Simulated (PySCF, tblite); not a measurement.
# C₆H₇O radical: geometry, infrared bands and EPR parameters

Wanted: the infrared bands and EPR parameters of C₆H₇O radical (`[CH2]CC(=C)C=C=O`), by calculation.

The runs use tblite 0.8.0 and PySCF 2.14.0, with density-fitted response routines of our own; the level of theory stands in each step. All values are computed, except where a source is named. Atoms are numbered from 0 throughout.

## (1) Starting geometry

14 atoms, charge 0, multiplicity 2; geometry from: force field or distance geometry start.

Bonds of the start (Å): C0–C1 1.51, C1–C2 1.51, C2–C3 1.35, C2–C4 1.47, C4–C5 1.30, C5–O6 1.17, C0–H7 1.08, C0–H8 1.08, C1–H9 1.09, C1–H10 1.09, C3–H11 1.08, C3–H12 1.10, C4–H13 1.08.

## (2) Relaxing the molecule with GFN2-xTB

What the job is given:

```
{"job": {"kind": "relax", "xc": "GFN2-xTB", "basis": "xTB"}, "charge": 0, "multiplicity": 2}
C      1.396400    -1.287400    -0.178400
C      0.497200    -0.334900    -0.927600
C     -0.177300     0.640900     0.011100
C      0.211800     1.935100     0.058600
C     -1.307400     0.196300     0.832300
C     -1.812200    -1.002500     0.788100
O     -2.271000    -2.078300     0.756600
H      1.551900    -2.279800    -0.561300
H      2.037900    -0.934300     0.619900
H      1.112200     0.191000    -1.650800
H     -0.243300    -0.902200    -1.499500
H      1.038900     2.284600    -0.533000
H     -0.269700     2.659200     0.724400
H     -1.766200     0.911900     1.492800
```

On the command line:

```sh
$ OMP_NUM_THREADS=1 python probes_run.py task.json out
```

The driver reads the jobs from task.json and runs them one after another.

Output:

```text
step      E/eV     max force
  0    -553.13567    1.351
  1    -553.16665    1.692
  2    -553.17555    1.581
  3    -553.18827    0.615
  4    -553.19329    0.207
  5    -553.19678    0.159
  6    -553.20087    0.195
  7    -553.20233    0.111
  8    -553.20403    0.106
  9    -553.20483    0.085
 10    -553.20538    0.072
 11    -553.20605    0.074
 12    -553.20731    0.154
 13    -553.20915    0.213
 14    -553.21111    0.181
 15    -553.21245    0.082
 16    -553.21331    0.065
 17    -553.21418    0.101
 18    -553.21512    0.116
 19    -553.21594    0.075
 20    -553.21667    0.074
 21    -553.21746    0.091
 22    -553.21844    0.135
 23    -553.21953    0.134
 24    -553.22055    0.094
 25    -553.22145    0.067
 26    -553.22227    0.077
 27    -553.22290    0.074
 28    -553.22330    0.053
 29    -553.22363    0.050
 30    -553.22407    0.065
 31    -553.22482    0.092
 32    -553.22596    0.107
 33    -553.22748    0.132
 34    -553.22930    0.136
 35    -553.23182    0.142
 36    -553.23628    0.255
 37    -553.24328    0.421
 38    -553.25325    0.531
 39    -553.25424    0.893
 40    -553.28514    0.592
 41    -553.31983    0.941
 42    -553.38689    2.377
 43    -553.41616    4.515
 44    -553.42958    4.920
 45    -553.38488    3.741
 46    -553.40124    5.903
 47    -553.37625    4.926
 48    -553.40039    5.884
 49    -553.39955    5.888
 50    -553.43854    6.304
 51    -553.49085    5.577
 52    -553.64617    4.904
 53    -553.92071    4.659
 54    -554.13166    4.723
 55    -554.67787    1.955
 56    -554.82238    1.244
 57    -554.90586    0.934
 58    -554.98638    0.830
 59    -555.03479    0.730
 60    -555.07350    0.559
 61    -555.10388    0.782
 62    -555.13280    0.616
 63    -555.15753    0.539
 64    -555.18197    0.599
 65    -555.20039    0.695
 66    -555.21515    0.578
 67    -555.22950    0.372
 68    -555.24473    0.322
 69    -555.25826    0.346
 70    -555.26929    0.397
 71    -555.27835    0.320
 72    -555.28751    0.343
 73    -555.29637    0.311
 74    -555.30765    0.305
 75    -555.31503    0.247
 76    -555.32163    0.187
 77    -555.32558    0.220
 78    -555.32908    0.252
 79    -555.33243    0.172
 80    -555.33524    0.087
 81    -555.33655    0.115
 82    -555.33773    0.161
 83    -555.33922    0.166
 84    -555.34113    0.151
 85    -555.34275    0.162
 86    -555.34427    0.149
 87    -555.34539    0.160
 88    -555.34653    0.084
 89    -555.34720    0.098
 90    -555.34798    0.082
 91    -555.34867    0.067
 92    -555.34948    0.069
 93    -555.35016    0.063
 94    -555.35070    0.060
 95    -555.35112    0.049
 96    -555.35142    0.054
 97    -555.35168    0.069
 98    -555.35188    0.061
 99    -555.35201    0.038
100    -555.35215    0.036
101    -555.35223    0.024
102    -555.35228    0.017
103    -555.35230    0.013
104    -555.35232    0.012
105    -555.35234    0.010
106    -555.35236    0.008
```

Along the way: (not every step is listed)

```
step  energy from step 0 (eV)  largest force (eV/Å)
   0                   0.0000                1.3508
   1                  -0.0310                1.6920
   2                  -0.0399                1.5811
   3                  -0.0526                0.6148
   4                  -0.0576                0.2066
   5                  -0.0611                0.1593
   6                  -0.0652                0.1952
   7                  -0.0667                0.1108
   8                  -0.0684                0.1065
  17                  -0.0785                0.1009
  26                  -0.0866                0.0772
  35                  -0.0961                0.1422
  44                  -0.2939                4.9198
  53                  -0.7850                4.6589
  62                  -1.9971                0.6155
  71                  -2.1427                0.3205
  80                  -2.1996                0.0872
  89                  -2.2115                0.0978
  98                  -2.2162                0.0606
 101                  -2.2166                0.0237
 102                  -2.2166                0.0171
 103                  -2.2166                0.0130
 104                  -2.2166                0.0121
 105                  -2.2167                0.0105
 106                  -2.2167                0.0081
```

Close pairs (by a distance rule), those that changed most:

```
  bond  before (Å)  after (Å)  change (Å)
 C0–C5       3.363      1.524      -1.839
 C4–C5       1.301      1.440      +0.139
 C2–C4       1.466      1.396      -0.070
 C5–O6       1.170      1.217      +0.047
 C0–C1       1.509      1.530      +0.021
C3–H12       1.095      1.076      -0.020
 C0–H7       1.075      1.090      +0.015
 C2–C3       1.352      1.361      +0.009
```

The next job starts from the end point, and lists it.

## (3) Infrared spectrum with GFN2-xTB

What the job is given:

```
{"job": {"kind": "ir", "xc": "GFN2-xTB", "basis": "xTB"}, "charge": 0, "multiplicity": 2}
C      0.453930    -1.504665    -0.181827
C      0.818842    -0.113881    -0.705760
C     -0.130189     0.833254    -0.012527
C     -0.133872     2.181455    -0.198213
C     -0.981857     0.116558     0.829844
C     -0.701960    -1.295415     0.789555
O     -1.268692    -2.177457     1.407403
H      0.138719    -2.183928    -0.974288
H      1.280121    -1.983902     0.344270
H      1.851463     0.150742    -0.473503
H      0.697221    -0.041714    -1.787719
H      0.564432     2.657545    -0.864048
H     -0.835053     2.813142     0.317858
H     -1.753783     0.547793     1.441985
```

Output:

```text
mode    cm-1     km/mol
  1      69.4      1.63
  2     136.9      2.84
  3     310.1      2.09
  4     440.9      6.34
  5     486.0     13.40
  6     497.7      0.14
  7     530.8      0.25
  8     589.9      1.67
  9     612.6      3.88
 10     716.8      3.75
 11     817.2     18.04
 12     821.4     36.39
 13     884.8     17.97
 14     907.0      0.04
 15     966.6      2.48
 16     972.0      0.58
 17    1075.4      1.27
 18    1106.6      2.59
 19    1151.9     57.07
 20    1180.0      0.12
 21    1221.2     50.61
 22    1262.8     31.67
 23    1272.6      5.41
 24    1349.9     14.29
 25    1406.7      3.38
 26    1438.9      7.83
 27    1466.4     16.30
 28    1516.6     11.83
 29    1688.6    413.52
 30    2972.3      6.41
 31    2992.0     25.48
 32    2994.4     19.43
 33    3007.2     14.06
 34    3112.5      2.15
 35    3134.1      8.76
 36    3147.9     21.14
```

The strongest bands and the atoms that carry them (share of the mass-weighted mode):

```
cm⁻¹  km/mol                               atoms
 821    36.4         H12 35 %, H11 35 %, C3 25 %
1152    57.1                   H13 42 %, C5 33 %
1221    50.6           C4 23 %, C0 16 %, C5 13 %
1263    31.7  C4 19 %, H8 17 %, H7 16 %, C5 14 %
1689   413.5                    C5 62 %, O6 34 %
2992    25.5          H8 42 %, H7 28 %, H10 18 %
2994    19.4                   H9 53 %, H10 33 %
3148    21.1                  H12 47 %, H11 42 %
```

The optimised geometry no longer has the bonds of the starting formula, so what follows describes that rearranged structure.

## (4) EPR parameters: B3LYP/pcH-1

Settings changed since step 3:

```diff
@@ -1,2 +1,2 @@
-{"job": {"kind": "ir", "xc": "GFN2-xTB", "basis": "xTB"}, "charge": 0, "multiplicity": 2}
+{"job": {"kind": "epr", "basis": "pcH-1"}, "charge": 0, "multiplicity": 2}
 C      0.453930    -1.504665    -0.181827
```

Level: UKS B3LYP, pcH-1 on C H O, non-relativistic, mean-field spin-orbit, GIAO.

Output:

```text
UKS, coarse grid
  cycle   1  E = -307.89587138  |g| = 6.04e-01
  cycle   2  E = -306.72840657  |g| = 1.59e+00
  cycle   3  E = -307.98928771  |g| = 3.09e-01
  cycle   4  E = -308.04364787  |g| = 9.21e-02
  cycle   5  E = -308.04653600  |g| = 5.75e-02
  cycle   6  E = -308.04828889  |g| = 1.67e-02
  cycle   7  E = -308.04849626  |g| = 8.18e-03
  cycle   8  E = -308.04855602  |g| = 3.88e-03
  cycle   9  E = -308.04857537  |g| = 1.56e-03
  cycle  10  E = -308.04857716  |g| = 7.25e-04
UKS, final grid
  cycle   1  E = -308.04856833  |g| = 9.67e-04
  cycle   2  E = -308.04856767  |g| = 1.68e-03
  cycle   3  E = -308.04856880  |g| = 2.97e-04
  cycle   4  E = -308.04856885  |g| = 1.07e-04
  cycle   5  E = -308.04856886  |g| = 8.09e-05
  cycle   6  E = -308.04856887  |g| = 1.73e-05
E = -308.04856887 Eh   <S^2> = 0.7781 (exact 0.7500)
g shifts (ppm)      1          2          3
  rmc          -168       -168       -168
  gc             -4         32         40
  oz_so           6       1492       4012
  total        -166       1357       3884
hyperfine (MHz)  atom isotope    a_iso     a_fc   dipolar eigenvalues
    0   13C      -3.47      -3.47     -0.49     -0.45      0.94
    1   13C       4.81       4.81     -0.78     -0.09      0.87
    2   13C     -42.86     -42.86    -26.01     10.04     15.96
    3   13C      49.40      49.40    -48.22    -46.80     95.02
    4   13C      44.02      44.02    -42.48    -40.77     83.26
    5   13C     -25.94     -25.94     -8.18      1.69      6.48
    6   17O     -12.58     -12.58    -58.45     29.07     29.38
    7    1H       5.35       5.35     -1.52     -0.74      2.26
    8    1H       5.45       5.45     -1.52     -0.75      2.27
    9    1H     -16.25     -16.25     -2.00     -0.57      2.57
   10    1H     -16.48     -16.48     -2.02     -0.55      2.57
   11    1H     -38.78     -38.78    -23.24     -0.65     23.88
   12    1H     -37.45     -37.45    -20.53     -1.64     22.17
   13    1H     -32.85     -32.85    -16.93     -2.25     19.18
```

Wall time 50 s (1 thread of Arm Neoverse V1, shared host); peak memory 0.93 GiB.

Principal g values 2.00215, 2.00368, 2.00620; g(iso) = 2.00401, against 2.00232 for a free electron.

Hyperfine couplings, nucleus by nucleus at this fixed geometry (no averaging over rotations):

```
nuclei  isotope  a(iso) (MHz)  a(iso) (G, at g = 2.0023)  largest dipolar term (MHz)
    C3      13C          49.4                       17.6                        95.0
    C4      13C          44.0                       15.7                        83.3
    C2      13C         -42.9                      -15.3                       -26.0
   H11       1H         -38.8                      -13.8                        23.9
   H12       1H         -37.5                      -13.4                        22.2
   H13       1H         -32.9                      -11.7                        19.2
    C5      13C         -25.9                       -9.3                        -8.2
   H10       1H         -16.5                       -5.9                         2.6
    H9       1H         -16.2                       -5.8                         2.6
    O6      17O         -12.6                       -4.5                       -58.4
    H8       1H           5.5                        1.9                         2.3
    H7       1H           5.3                        1.9                         2.3
    C1      13C           4.8                        1.7                         0.9
    C0      13C          -3.5                       -1.2                         0.9
```

Mulliken spin populations:

C0 0.00; C1 0.02; C2 -0.24; C3 0.64; C4 0.55; C5 -0.07; O6 0.19; H7 0.00; H8 0.00; H9 -0.01; H10 -0.01; H11 -0.03; H12 -0.03; H13 -0.02

Orbitals, density, ELF and potential are computed afterwards from the orbital file.

ELF in a plane through or near 10 of the atoms.

Ten even steps from '0' (0.00) to '9' (1.00):
```
0000000000000000000000000000
0000000000000000000000000000
0000000000000000000000000000
0000000000000000000000000000
0000000000000000000000000000
0000013200002432000000000000
0000389940015664211100000000
0000799991014355745520000000
0000699993248328712641000000
0000147615825854511420000000
0000157545952520798300000000
0001799984469647133334300000
0001999980045849326788730000
0000599820179865367678720000
0000023100499982058887510000
0000000000699980057863100000
0000000000289850023420000000
0000000000000000000000000000
0000000000000000000000000000
0000000000000000000000000000
```
The map spans 10.8 Å across and 9.8 Å up, centred on the molecule. Atoms in the plane (x, y in Å): C0 (1.5, 0.5), C1 (0.1, 1.1), C2 (-0.8, -0.1), C3 (-2.2, -0.1), C4 (-0.1, -1.3), C5 (1.3, -1.0), O6 (2.3, -1.8), H11 (-2.7, 0.9), H12 (-2.8, -0.9), H13 (-0.5, -2.3).

log10 of the density (e/Å³) in the same plane.

Ten even steps from ' ' (-4.0) to '@' (1.9):
```
                                                        
                                                        
                          ....                          
                    ..::::::::::......                  
            ........::----------::::::....              
        ..::::--::::--==++++++====------::::..          
      ..::--======----==++****++++======----::..        
    ..::--++++**++====++**%%@@********++++==--::..      
    ..::==++**##**++++****############**++==--::..      
    ..::==++**############********####**++==--::..      
    ..::==++**##@@####%%##****++**##**++==----::        
    ..::==++**##********####****##%%##**++====--..      
    ..::==++****++++++**##@@@@####%%####**++++--::      
      ..--============++**##********##@@##**++==::      
      ..::::--------==++##****++++**######++++--::      
          ......::----==++++========++++++==--::        
                ..::::--====--------====----::..        
                    ....::::::........::....            
                                                        
                                                        
```
The map spans 10.8 Å across and 9.8 Å up, centred on the molecule. Atoms in the plane (x, y in Å): C0 (1.5, 0.5), C1 (0.1, 1.1), C2 (-0.8, -0.1), C3 (-2.2, -0.1), C4 (-0.1, -1.3), C5 (1.3, -1.0), O6 (2.3, -1.8), H11 (-2.7, 0.9), H12 (-2.8, -0.9), H13 (-0.5, -2.3).

On the surface of density 0.002 e/bohr³ the electrostatic potential runs from -1.91 V near O6 to 1.15 V near H11.

The spin density lies nearest to C3, C4 about 29 % each; O6 13 %; C2 9 % (beta excess).

## (5) Outcome

```
                                                                  quantity                  value
                                 strongest single infrared mode (GFN2-xTB)  1689 cm⁻¹, 414 km/mol
                                              zero-point energy (GFN2-xTB)          69.0 kcal/mol
                                                            g(iso) (B3LYP)                2.00401
                                                                      ⟨S²⟩     0.778 (exact 0.75)
                                                            largest a(iso)    13C on C3, 49.4 MHz
potential on the surface of density 0.002 e/bohr³, 1st and 99th percentile     -1.91 V and 1.15 V
```

**Reading.** Relaxing lowered the energy by 2.217 eV in 106 steps; the close pair that moved most is C0–C5, from 3.363 to 1.524 Å. That is a new bond, so the results belong to the closed-up structure, not to the formula as drawn. The frame itself reshapes: C0···C5 goes from 3.36 to 1.52 Å. No mode is imaginary among the 36: a minimum at this level. The strongest single mode, at 1689 cm⁻¹, moves mainly C5 and O6. GFN2-xTB is a fitted tight-binding method: band positions and strengths are rough. Its intensities can rank the bands wrongly. The structure rearranged or came apart on optimisation; the results belong to the end geometry, not to the formula as drawn. The largest spin populations lie on C3 (0.64 e), C4 (0.55 e). The isotropic g lies 1.7 ppt above the free-electron value. The conformer search found further structures of the same energy, which may be mirror or relabelled copies of this one.
